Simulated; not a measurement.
**An N vacancy in zincblende AlN, 63 atoms, charge +3**

Wanted: path and barrier of the jump (PBEsol and HSE06).

All numbers are computed with the unnamed code (PAW, plane waves).

### Step 1. The system as built

63 atoms (32 Al, 31 N); a = 8.755 Å, b = 8.755 Å, c = 8.755 Å, α = 90.00°, β = 90.00°, γ = 90.00°. All atoms were shaken off their sites by about 0.02 Å along each axis. Defect site 1: (0.625, 0.625, 0.625).

Plan of the steps: (2) PBEsol relaxation at the single k point (¼, ¼, ¼), on 1 × NVIDIA GB200 with 8 threads of Arm Neoverse-V2; (3) HSE06 single point at the single k point (¼, ¼, ¼), on 1 × NVIDIA GB200 with 8 threads of Arm Neoverse-V2; (4) PBEsol band at the single k point (¼, ¼, ¼), on 1 × NVIDIA GB200 with 8 threads of Arm Neoverse-V2; (5) HSE06 single point at the single k point (¼, ¼, ¼), on 1 × NVIDIA GB200 with 8 threads of Arm Neoverse-V2.

### Step 2. Relaxing the atoms with PBEsol

in.yaml reads:

```yaml
crystal:
  lattice:
    - [8.755444, 0.000000, 0.000000]
    - [0.000000, 8.755444, 0.000000]
    - [0.000000, 0.000000, 8.755444]
  atoms:
    - { symbol: Al, position: [0.000044, 0.002248, 0.998073] }
    - { symbol: Al, position: [0.002721, 0.000054, 0.500010] }
    - { symbol: Al, position: [0.002317, 0.500780, 0.999358] }
    - { symbol: Al, position: [0.996827, 0.504986, 0.502281] }
    - { symbol: Al, position: [0.496994, 0.000768, 0.000435] }
    - { symbol: Al, position: [0.497102, 0.001245, 0.501116] }
    - { symbol: Al, position: [0.496777, 0.502901, 0.998271] }
    - { symbol: Al, position: [0.499346, 0.499661, 0.499258] }
    - { symbol: Al, position: [0.250987, 0.248630, 0.997962] }
    - { symbol: Al, position: [0.246670, 0.250555, 0.501130] }
    - { symbol: Al, position: [0.254410, 0.751924, 0.999777] }
    - { symbol: Al, position: [0.248102, 0.746444, 0.497692] }
    - { symbol: Al, position: [0.752723, 0.252958, 0.002182] }
    - { symbol: Al, position: [0.742788, 0.251467, 0.499796] }
    - { symbol: Al, position: [0.748919, 0.748950, 0.999392] }
    - { symbol: Al, position: [0.750411, 0.752699, 0.500008] }
    - { symbol: Al, position: [0.248253, 0.996568, 0.252046] }
    - { symbol: Al, position: [0.252784, 0.001615, 0.748554] }
    - { symbol: Al, position: [0.248938, 0.491847, 0.252561] }
    - { symbol: Al, position: [0.248953, 0.498730, 0.746047] }
    - { symbol: Al, position: [0.746728, 0.998750, 0.249538] }
    - { symbol: Al, position: [0.749061, 0.997566, 0.750636] }
    - { symbol: Al, position: [0.749937, 0.503688, 0.246875] }
    - { symbol: Al, position: [0.751638, 0.501298, 0.751562] }
    - { symbol: Al, position: [0.994958, 0.254020, 0.250303] }
    - { symbol: Al, position: [0.999152, 0.248473, 0.747310] }
    - { symbol: Al, position: [0.000519, 0.751111, 0.247230] }
    - { symbol: Al, position: [0.999342, 0.748664, 0.750472] }
    - { symbol: Al, position: [0.502159, 0.249840, 0.249762] }
    - { symbol: Al, position: [0.499807, 0.249562, 0.749340] }
    - { symbol: Al, position: [0.501493, 0.753929, 0.248660] }
    - { symbol: Al, position: [0.497379, 0.747430, 0.750882] }
    - { symbol: N, position: [0.125082, 0.127110, 0.127076] }
    - { symbol: N, position: [0.122456, 0.120918, 0.625684] }
    - { symbol: N, position: [0.123571, 0.622857, 0.125237] }
    - { symbol: N, position: [0.124473, 0.625970, 0.624377] }
    - { symbol: N, position: [0.622495, 0.127311, 0.123412] }
    - { symbol: N, position: [0.627239, 0.127393, 0.629358] }
    - { symbol: N, position: [0.624314, 0.624185, 0.122955] }
    - { symbol: N, position: [0.373283, 0.371452, 0.123683] }
    - { symbol: N, position: [0.377346, 0.375133, 0.623134] }
    - { symbol: N, position: [0.379835, 0.874779, 0.124095] }
    - { symbol: N, position: [0.378129, 0.877374, 0.623313] }
    - { symbol: N, position: [0.876603, 0.376731, 0.124385] }
    - { symbol: N, position: [0.874687, 0.374069, 0.624172] }
    - { symbol: N, position: [0.873851, 0.874069, 0.128068] }
    - { symbol: N, position: [0.872242, 0.873493, 0.623894] }
    - { symbol: N, position: [0.375007, 0.124058, 0.374213] }
    - { symbol: N, position: [0.371692, 0.121366, 0.877582] }
    - { symbol: N, position: [0.373742, 0.628104, 0.376319] }
    - { symbol: N, position: [0.374829, 0.621257, 0.875986] }
    - { symbol: N, position: [0.870751, 0.124041, 0.373601] }
    - { symbol: N, position: [0.876001, 0.127626, 0.871577] }
    - { symbol: N, position: [0.877826, 0.622325, 0.374060] }
    - { symbol: N, position: [0.878431, 0.625604, 0.873554] }
    - { symbol: N, position: [0.127874, 0.376495, 0.377537] }
    - { symbol: N, position: [0.123954, 0.373170, 0.871683] }
    - { symbol: N, position: [0.128513, 0.876044, 0.372042] }
    - { symbol: N, position: [0.125119, 0.877714, 0.873290] }
    - { symbol: N, position: [0.624516, 0.377813, 0.376667] }
    - { symbol: N, position: [0.627458, 0.374404, 0.874659] }
    - { symbol: N, position: [0.622097, 0.873919, 0.380066] }
    - { symbol: N, position: [0.625773, 0.876283, 0.875355] }
  symmetry: { detect: false }
kpoints:
  mp_grid: { grid: [1, 1, 1], shift: [0.25, 0.25, 0.25] }
hamiltonian:
  xc: pbesol
total_charge: 3
scf:
  occupations: { method: fermi_dirac, width: 0.01 }
relax:
  f_tol: 0.03
  max_steps: 80
  escape_saddle: false
  adjacent_minimum: "off"
output:
  forces: true
  eigenvalues: true
  populations: true
  charged_corrections: { epsilon: 8.5 }
```

Started as:

```
> dft run in.yaml --threads 8 --pin off --max-ram 118750MiB --runs-dir r --events-out ev --progress --plain --backend cuda --devices 0, --max-vram 170GiB
```

Only the run's report was kept, not its log:

| item | value |
| --- | --- |
| plane waves | 13205 |
| k points | 1 |
| bands | 187 |
| electrons | 248 |
| SCF iterations of the last step | 5 |
| free energy (eV) | -28630.6342 |
| E at zero smearing (eV) | -28630.6342 |
| Fermi energy (eV) | 7.492 |
| largest force (eV/Å) | 0.025 on atom 55 |
| monopole term (eV) | 2.470 |

Wall time 3.7 s (1 × NVIDIA GB200 with 8 threads of Arm Neoverse-V2, shared host); peak host memory 1.6 GiB.

Step by step:

| accepted step | energy change (eV) | largest force component (eV/Å) | SCF cycles |
| --- | --- | --- | --- |
| 1 | 0.000 | 1.487 | 12 |
| 2 | -1.409 | 1.330 | 6 |
| 3 | -2.699 | 0.430 | 6 |
| 4 | -2.817 | 0.133 | 6 |
| 5 | -2.829 | 0.042 | 6 |
| 6 | -2.829 | 0.035 | 6 |
| 7 | -2.829 | 0.018 | 5 |

Largest shifts, less the median shift:

| atom | shift (Å) | dx | dy | dz |
| --- | --- | --- | --- | --- |
| Al8 | 0.395 | -0.229 | -0.228 | -0.227 |
| Al32 | 0.392 | -0.210 | 0.250 | 0.217 |
| Al24 | 0.382 | 0.209 | -0.241 | 0.211 |
| Al16 | 0.379 | 0.220 | 0.204 | -0.232 |
| Al19 | 0.083 | -0.025 | 0.056 | -0.056 |
| Al11 | 0.077 | -0.072 | -0.005 | 0.026 |
| Al14 | 0.065 | 0.056 | -0.033 | 0.000 |
| Al18 | 0.063 | -0.058 | 0.013 | 0.022 |

Neighbours of the vacant site, before and after:

| atom | before (Å) | after (Å) | own shift (Å) |
| --- | --- | --- | --- |
| Al24 | 1.905 | 2.288 | 0.384 |
| Al16 | 1.911 | 2.291 | 0.380 |
| Al32 | 1.901 | 2.291 | 0.392 |
| Al8 | 1.904 | 2.296 | 0.391 |
| N55 | 3.108 | 3.100 | 0.033 |
| N45 | 3.099 | 3.100 | 0.010 |
| N61 | 3.097 | 3.101 | 0.037 |
| N54 | 3.119 | 3.103 | 0.025 |

Top filled level 6.567 eV, lowest empty level 8.410 eV: 1.84 eV apart at the single k point (¼, ¼, ¼).

### Step 3. HSE06 single point

in.yaml reads:

```yaml
crystal:
  lattice:
    - [8.755444, 0.000000, 0.000000]
    - [0.000000, 8.755444, 0.000000]
    - [0.000000, 0.000000, 8.755444]
  atoms:
    - { symbol: Al, position: [0.000194, 0.000570, 0.000218] }
    - { symbol: Al, position: [0.002959, 0.003344, 0.498151] }
    - { symbol: Al, position: [0.002965, 0.498511, 0.003011] }
    - { symbol: Al, position: [0.001746, 0.500294, 0.499943] }
    - { symbol: Al, position: [0.498125, 0.003337, 0.003011] }
    - { symbol: Al, position: [0.499910, 0.002122, 0.499942] }
    - { symbol: Al, position: [0.499902, 0.500289, 0.001782] }
    - { symbol: Al, position: [0.473503, 0.473869, 0.473518] }
    - { symbol: Al, position: [0.249159, 0.249543, 0.000167] }
    - { symbol: Al, position: [0.246331, 0.246716, 0.498045] }
    - { symbol: Al, position: [0.246453, 0.751596, 0.002967] }
    - { symbol: Al, position: [0.247563, 0.749854, 0.499967] }
    - { symbol: Al, position: [0.751214, 0.246825, 0.002977] }
    - { symbol: Al, position: [0.749460, 0.247942, 0.499979] }
    - { symbol: Al, position: [0.749474, 0.749855, 0.001953] }
    - { symbol: Al, position: [0.775774, 0.776158, 0.473741] }
    - { symbol: Al, position: [0.249170, 0.000507, 0.249194] }
    - { symbol: Al, position: [0.246456, 0.003295, 0.751258] }
    - { symbol: Al, position: [0.246325, 0.498393, 0.246374] }
    - { symbol: Al, position: [0.247568, 0.500328, 0.749502] }
    - { symbol: Al, position: [0.751239, 0.003305, 0.246494] }
    - { symbol: Al, position: [0.749472, 0.002302, 0.749513] }
    - { symbol: Al, position: [0.749466, 0.500319, 0.247599] }
    - { symbol: Al, position: [0.775824, 0.474011, 0.775854] }
    - { symbol: Al, position: [0.000130, 0.249552, 0.249196] }
    - { symbol: Al, position: [0.002934, 0.246829, 0.751267] }
    - { symbol: Al, position: [0.002921, 0.751628, 0.246502] }
    - { symbol: Al, position: [0.001904, 0.749858, 0.749502] }
    - { symbol: Al, position: [0.497999, 0.246712, 0.246384] }
    - { symbol: Al, position: [0.499929, 0.247950, 0.749502] }
    - { symbol: Al, position: [0.499939, 0.749849, 0.247602] }
    - { symbol: Al, position: [0.473698, 0.776164, 0.775832] }
    - { symbol: N, position: [0.124772, 0.125190, 0.124814] }
    - { symbol: N, position: [0.124781, 0.125183, 0.624805] }
    - { symbol: N, position: [0.124766, 0.625194, 0.124810] }
    - { symbol: N, position: [0.124761, 0.625159, 0.624756] }
    - { symbol: N, position: [0.624777, 0.125185, 0.124810] }
    - { symbol: N, position: [0.624734, 0.125182, 0.624755] }
    - { symbol: N, position: [0.624734, 0.625152, 0.124778] }
    - { symbol: N, position: [0.374922, 0.375340, 0.124922] }
    - { symbol: N, position: [0.374161, 0.374574, 0.626222] }
    - { symbol: N, position: [0.374998, 0.874976, 0.124598] }
    - { symbol: N, position: [0.374155, 0.875744, 0.623299] }
    - { symbol: N, position: [0.874566, 0.375414, 0.124576] }
    - { symbol: N, position: [0.875342, 0.374556, 0.623294] }
    - { symbol: N, position: [0.874601, 0.875021, 0.125014] }
    - { symbol: N, position: [0.875394, 0.875828, 0.626438] }
    - { symbol: N, position: [0.374923, 0.125303, 0.374964] }
    - { symbol: N, position: [0.375000, 0.124968, 0.874607] }
    - { symbol: N, position: [0.374168, 0.626607, 0.374191] }
    - { symbol: N, position: [0.374127, 0.623664, 0.875393] }
    - { symbol: N, position: [0.874573, 0.124982, 0.375026] }
    - { symbol: N, position: [0.874598, 0.125423, 0.874632] }
    - { symbol: N, position: [0.875363, 0.623671, 0.374150] }
    - { symbol: N, position: [0.875370, 0.626808, 0.875398] }
    - { symbol: N, position: [0.124886, 0.375342, 0.374957] }
    - { symbol: N, position: [0.124557, 0.375417, 0.874604] }
    - { symbol: N, position: [0.124560, 0.874991, 0.375031] }
    - { symbol: N, position: [0.124985, 0.875006, 0.874629] }
    - { symbol: N, position: [0.626204, 0.374573, 0.374184] }
    - { symbol: N, position: [0.623271, 0.374558, 0.875363] }
    - { symbol: N, position: [0.623265, 0.875771, 0.374162] }
    - { symbol: N, position: [0.626408, 0.875818, 0.875429] }
  symmetry: { detect: false }
kpoints:
  mp_grid: { grid: [1, 1, 1], shift: [0.25, 0.25, 0.25] }
hamiltonian:
  xc: hse06
total_charge: 3
scf:
  occupations: { method: fermi_dirac, width: 0.01 }
output:
  forces: true
  eigenvalues: true
  populations: true
  charged_corrections: { epsilon: 8.5 }
  eigenstates: { kpoints: [[0.25, 0.25, 0.25]], e_range: [-6.0, 6.0], localisation: true }
```

Started as:

```
> dft run in.yaml --threads 8 --pin off --max-ram 118750MiB --runs-dir r --events-out ev --progress --plain --backend cuda --devices 0, --max-vram 170GiB
```

The log of the run:

```text
Pseudopotentials: kind: paw
Functional definition: HSE06
  parameter a = 0.25
  parameter omega = 0.11/bohr
  exchange = pbe_x - a*pbe_x_sr(omega) + a*exact_x_sr(omega)
  correlation = pbe_c
Crystal: 63 atoms, lattice volume = 671.173 Å³
Basis set: ecut = 420 eV, 13205 PW (Γ), exchange–correlation on 120×120×120 points (8 copies of the dense FFT grid, shifted against one another)
Bands: 187, of which v1, the nominal top of the filled ones, is band 124 counted from 1 (123 counted from 0)
Symmetry: 1 space group operations
k-points: 1
Non-local potential: Al, projectors of the file, l = 0: 2, l = 1: 2, l = 2: 1
Non-local potential: N, projectors of the file, l = 0: 2, l = 1: 2, l = 2: 1
PAW form: soft (Blöchl's): semilocal exchange-correlation on the pseudo side does not see the compensation charge
PAW frozen core: Al, regenerated for the run's functional, and the local potential with it (the file was generated under x = pbe(κ = 0.804, μ = 0.2195149727645171), c = pbe(β = 0.06672455060314922))
PAW frozen core: N, regenerated for the run's functional, and the local potential with it (the file was generated under x = pbe(κ = 0.804, μ = 0.2195149727645171), c = pbe(β = 0.06672455060314922))
PAW one-centre angular grid: Al, 110 points (default); XC on 64 Gauss nodes
PAW one-centre angular grid: N, 110 points (default); XC on 64 Gauss nodes
Initial density: superposition of atomic densities (neutral atoms scaled as one to the charged cell's electrons: chi_scale 0, normalization atom), corrected by the library's trained network
Initial wavefunctions: pseudopotential atomic-orbital guess
Functional: x = pbe(κ = 0.804, μ = 0.2195149727645171), c = pbe(β = 0.06672455060314922), warm-up for x = pbe(κ = 0.804, μ = 0.2195149727645171) + 0.25 (exact − pbe) at short range (hse, ω = 0.20786987370883472 Å⁻¹), c = pbe(β = 0.06672455060314922); HSE06 as pw.x's `hse` composes it (authors' and Libxc's form: `xc: wpbeh`)
SCF iter   1: F=—  HF=-29212.159729 eV  |F-HF|=—  |Δ(HF+E_count)|=         —  Δρ=1.91e-2  dr2=5.06e0  ethr=1.77e-3  ⟨swp⟩=13.0  Hψ=1117  notcnv=0
preconditioner: auto → none  [insulator: Δε(μ)=3.086 eV  Ē_g=13.060 eV  σ=0.010 eV  W_gap=1.00  n_scr=146 (ndim 8)  ℏωp=22.6 eV  f_vac=0.000  D(μ)=0.00/eV (n_scr^D=0)]
iter 2 solved again at ethr=1.11e-4 eV; its pass at ethr=1.77e-3 eV (dr2=2.76e-1 eV) is discarded
SCF iter   2: F=—  HF=-29210.792740 eV  |F-HF|=—  |Δ(HF+E_count)|=    1.37e0  Δρ=4.94e-3  dr2=2.73e-1  ethr=1.11e-4  ⟨swp⟩=3.0  Hψ=933  notcnv=0
[... 4 lines left out ...]
SCF 1 stopped early in 6 iterations: F = -29210.730864 eV  dr2 = 2.18e-5
Initial density: handed on by an earlier stage of this run
Initial wavefunctions: those handed on with the density
Functional: x = pbe(κ = 0.804, μ = 0.2195149727645171) + 0.25 (exact − pbe) at short range (hse, ω = 0.20786987370883472 Å⁻¹), c = pbe(β = 0.06672455060314922); HSE06 as pw.x's `hse` composes it (authors' and Libxc's form: `xc: wpbeh`)
[... 1 line left out ...]
Frozen-core exchange: fock
[... 7 lines left out ...]
SCF 2 stopped early in 6 iterations: F = -29224.952328 eV  dr2 = 2.33e-5
  Residual-converged pass: ⟨swp⟩=4.0  Hψ=521  notcnv=0  max |occ|·‖R‖ = 6.3e-6 eV (tolerance 6.7e-6 eV)  dr2=2.52e-5  dr2_onsite=1.49e-6  max |Δocc| = 0.0e0
hybrid outer 1: dexx = +9.654e-2 eV, tail = 8.86e-5 eV
[... 2 lines left out ...]
SCF iter   2: F=—  HF=-29224.952002 eV  |F-HF|=—  |Δ(HF+E_count)|=   8.77e-7  Δρ=1.04e-5  dr2=5.68e-7  ethr=2.88e-9  ⟨swp⟩=3.0  Hψ=419  notcnv=0
SCF iter   3: F=—  HF=-29224.952004 eV  |F-HF|=—  |Δ(HF+E_count)|=   1.54e-6  Δρ=1.02e-5  dr2=6.36e-7  ethr=1.31e-10  ⟨swp⟩=7.0  Hψ=589  notcnv=0
SCF iter   4: F=-29224.952004 eV  HF=-29224.952004 eV  |F-HF|=2.23e-8  |Δ(HF+E_count)|=   1.23e-7  Δρ=2.78e-6  dr2=3.49e-8  ethr=1.31e-10  ⟨swp⟩=4.0  Hψ=431  notcnv=0
SCF 3 converged in 4 iterations: F = -29224.952004 eV  dr2 = 3.49e-8
  Residual-converged pass: ⟨swp⟩=3.0  Hψ=408  notcnv=0  max |occ|·‖R‖ = 1.7e-6 eV (tolerance 2.5e-6 eV)  dr2=3.59e-8  dr2_onsite=6.48e-9  max |Δocc| = 0.0e0
[... 46 lines left out ...]
  atom  19  Al    -0.04799876     0.01443639    -0.05023740
  atom  20  Al    -0.02898468    -0.02443392     0.00558626
  atom  21  Al    -0.02118501     0.03987314    -0.05201279
  atom  22  Al     0.01298585     0.01531729     0.01257935
  atom  23  Al     0.00731166    -0.02318431    -0.03021825
  atom  24  Al     0.13710106    -0.14821654     0.13636479
  atom  25  Al    -0.00837055    -0.00714058    -0.01140089
  atom  26  Al     0.03477465    -0.04574641    -0.02159453
  atom  27  Al     0.03456262    -0.01768457    -0.05365218
  atom  28  Al     0.00928885     0.01626374     0.01380011
  atom  29  Al     0.01153247    -0.04429189    -0.05210390
  atom  30  Al    -0.02600456    -0.02376147     0.00687141
  atom  31  Al    -0.02697039     0.01042206    -0.02887852
  atom  32  Al    -0.15685129     0.14066107     0.13716453
  atom  33  N      0.00802964     0.00231322     0.00661640
  atom  34  N      0.00630528     0.00194016     0.00530116
  atom  35  N      0.00716266     0.00025242     0.00898167
  atom  36  N      0.00578397     0.00478254     0.01151799
  atom  37  N      0.00282835     0.00190539     0.00963619
  atom  38  N      0.00873766    -0.00028201     0.01258986
  atom  39  N      0.00962546     0.00504743     0.00929017
  atom  40  N      0.01681229     0.01205103     0.03270506
  atom  41  N      0.09526564     0.09252419    -0.09722673
  atom  42  N      0.01806499    -0.00257068    -0.01228814
  atom  43  N      0.09123500    -0.07995162     0.10882133
  atom  44  N      0.00140273     0.01397365    -0.00949144
  atom  45  N     -0.07380790     0.08546703     0.10590295
  atom  46  N     -0.00076017    -0.00623569     0.03063186
  atom  47  N     -0.07863520    -0.08428874    -0.09846336
  atom  48  N      0.01684181     0.02588402     0.01711062
  atom  49  N      0.01757811    -0.01657643     0.00181278
  atom  50  N      0.09578427    -0.10308820     0.09713352
  atom  51  N      0.09324580     0.10665755    -0.07736076
  atom  52  N      0.00145768    -0.01681475     0.01923334
  atom  53  N     -0.00132286     0.02278969    -0.00044878
  atom  54  N     -0.07957300     0.10704865     0.09569703
  atom  55  N     -0.07488040    -0.09910396    -0.07412045
  atom  56  N      0.03149286     0.01222002     0.01766073
  atom  57  N     -0.01178832     0.01424740     0.00162636
  atom  58  N     -0.01126849    -0.00293922     0.01872695
  atom  59  N      0.03037402    -0.00541962    -0.00036088
  atom  60  N     -0.09850720     0.09143007     0.09678868
  atom  61  N      0.10304877     0.08492978    -0.07193139
  atom  62  N      0.11039809    -0.08325870     0.09411952
  atom  63  N     -0.09783468    -0.08295551    -0.07695664
  max |Σ_I F_I| component: 3.23e-5 eV/Å
--- Charged-cell corrections in eV (Makov–Payne, q = +3.000 e, ε = 8.500) ---
  F (periodic)     = -29224.952004  (uncorrected; the corrections below are reported, never added to it)
  E_corr1          = +2.470427  (monopole, q²α_M/2εL)
  F Makov-Payne    = -29222.481576  (F + E_corr1; no measured alignment; for a localised charge, not one spread in a band: unchecked)
--- Band table (eV) ---
[... 1 line left out ...]
--- Löwdin populations: 63 sites ---
  site symbol       q [e]
     0     Al      1.8656
     1     Al      1.8661
     2     Al      1.8661
     3     Al      1.8518
     4     Al      1.8661
     5     Al      1.8518
     6     Al      1.8518
     7     Al      1.8263
     8     Al      1.8655
     9     Al      1.8663
    10     Al      1.8676
    11     Al      1.8517
    12     Al      1.8676
    13     Al      1.8517
    14     Al      1.8517
    15     Al      1.8287
    16     Al      1.8655
    17     Al      1.8676
    18     Al      1.8664
    19     Al      1.8517
    20     Al      1.8676
    21     Al      1.8517
    22     Al      1.8517
    23     Al      1.8287
    24     Al      1.8655
    25     Al      1.8676
    26     Al      1.8676
    27     Al      1.8517
    28     Al      1.8664
    29     Al      1.8517
    30     Al      1.8517
    31     Al      1.8287
    32      N      6.0208
    33      N      6.0283
    34      N      6.0283
    35      N      6.0321
    36      N      6.0283
    37      N      6.0321
    38      N      6.0321
    39      N      6.0180
    40      N      6.0118
    41      N      6.0182
    42      N      6.0132
    43      N      6.0182
    44      N      6.0133
    45      N      6.0186
    46      N      6.0121
    47      N      6.0180
    48      N      6.0182
    49      N      6.0117
    50      N      6.0133
    51      N      6.0182
    52      N      6.0186
    53      N      6.0132
    54      N      6.0121
    55      N      6.0180
    56      N      6.0182
    57      N      6.0183
    58      N      6.0186
    59      N      6.0118
    60      N      6.0133
    61      N      6.0132
    62      N      6.0121
  spilling = 0.008184 (of n_electrons = 248.000000)
```

Run time: 7 s. Hardware: 1 × NVIDIA GB200 with 8 threads of Arm Neoverse-V2, shared host; peak host memory 2.4 GiB.

Top filled level 5.736 eV, lowest empty level 8.650 eV: 2.91 eV apart at the single k point (¼, ¼, ¼).

The states next to the gap (eigenstates.tsv), from the top filled level:

| level (eV) | spin | filling | atoms sharing it | main element | its share | largest atom |
| --- | --- | --- | --- | --- | --- | --- |
| -0.37 | both | 2.00 | 32.2 | N | 0.84 | – |
| -0.37 | both | 2.00 | 32.4 | N | 0.84 | – |
| -0.12 | both | 2.00 | 32.6 | N | 0.85 | – |
| -0.11 | both | 2.00 | 28.4 | N | 0.85 | – |
| -0.10 | both | 2.00 | 28.4 | N | 0.85 | – |
| 0.00 | both | 2.00 | 31.4 | N | 0.85 | – |
| 0.00 | both | 2.00 | 31.4 | N | 0.85 | – |
| 2.91 | both | 0.00 | 10.7 | Al | 0.66 | Al16 (0.15) |


[end of part 1 of 3]
